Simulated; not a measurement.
**ScCu: a test of stability by relaxation**

Program: an electronic-structure code. Level of theory: DFT PBE, scalar-relativistic, plane waves, PAW. These are calculated values, not measurements.

## Step 1: The structure to begin with

Symmetry: Pm-3m, No. 221, cubic system. The conventional cell has a = 3.259 Å, b = 3.259 Å, c = 3.259 Å, α = 90.00°, β = 90.00°, γ = 90.00°. Sc (site symmetry m-3m) has 8 Cu at 2.82 Å as nearest neighbours. Around Cu (site symmetry m-3m) lie 8 Sc at 2.82 Å.

Structure file:

```cif
data_structure
_symmetry_space_group_name_H-M 'Pm-3m'
_symmetry_Int_Tables_number 221
_cell_length_a 3.2587
_cell_length_b 3.2587
_cell_length_c 3.2587
_cell_angle_alpha 90.000
_cell_angle_beta 90.000
_cell_angle_gamma 90.000
_cell_volume 34.60
loop_
_atom_site_label
_atom_site_type_symbol
_atom_site_symmetry_multiplicity
_atom_site_Wyckoff_symbol
_atom_site_fract_x
_atom_site_fract_y
_atom_site_fract_z
_atom_site_occupancy
Sc1 Sc 1 b 0.50000 0.50000 0.50000 1
Cu1 Cu 1 a 0.00000 0.00000 0.00000 1
```

This cell was relaxed beforehand with the same method: volume 17.30 Å³/atom, gap on the mesh none (metal).

## Step 2: Zero of energy

Reference values: F = -8761.5565 eV; pressure 0.10 GPa; largest force 0.000 eV/Å; gap on the mesh none (metal). It was computed beforehand with the settings of the runs below.

## Step 3: The disturbance

All atoms moved at random, sigma 0.15 Å a component, cell strained at random, sigma 0.1. Displacements in the unstrained cell:

| atom | ux (Å) | uy (Å) | uz (Å) |
| --- | --- | --- | --- |
| Sc1 | -0.065 | -0.047 | 0.064 |
| Cu2 | 0.065 | 0.047 | -0.064 |

Strain (xx, yy, zz, yz, xz, xy; engineering shear): (0.0372, -0.0023, -0.0373, 0.0621, 0.1076, 0.2643).

## Step 4: The disturbed cell, one point

The input, input.yaml:

```yaml
crystal:
  lattice:
    - [3.3798761166, 0.4306815135, 0.1753797198]
    - [0.4306815135, 3.2511187186, 0.1011653251]
    - [0.1753797198, 0.1011653251, 3.1371477048]
  atoms:
    - { symbol: Sc, position: [0.4800019502, 0.4854511014, 0.5195591036] }
    - { symbol: Cu, position: [0.0199980498, 0.0145488986, -0.0195591036] }
basis:
  ecutwfc: 420
kpoints:
  mp_grid: { grid: [10, 10, 10] }
hamiltonian:
  xc: pbe
scf:
  occupations: { method: gaussian, width: 0.15 }
output:
  forces: true
  stress: true
  eigenvalues: true
  write_density: true
  write_potential: true
  elf: true
  volumetric_format: npy
```

Launch:

```
dft run input.yaml --threads 4 --pin off --max-ram 2560MiB --backend cpu --events-out ev --progress --plain --runs-dir out
```

**Question.** How long does this run take on 4 threads of Intel Xeon at 2.30GHz, shared host, and how much memory does it need?

About 7.1 s, with a peak of 0.69 GiB.
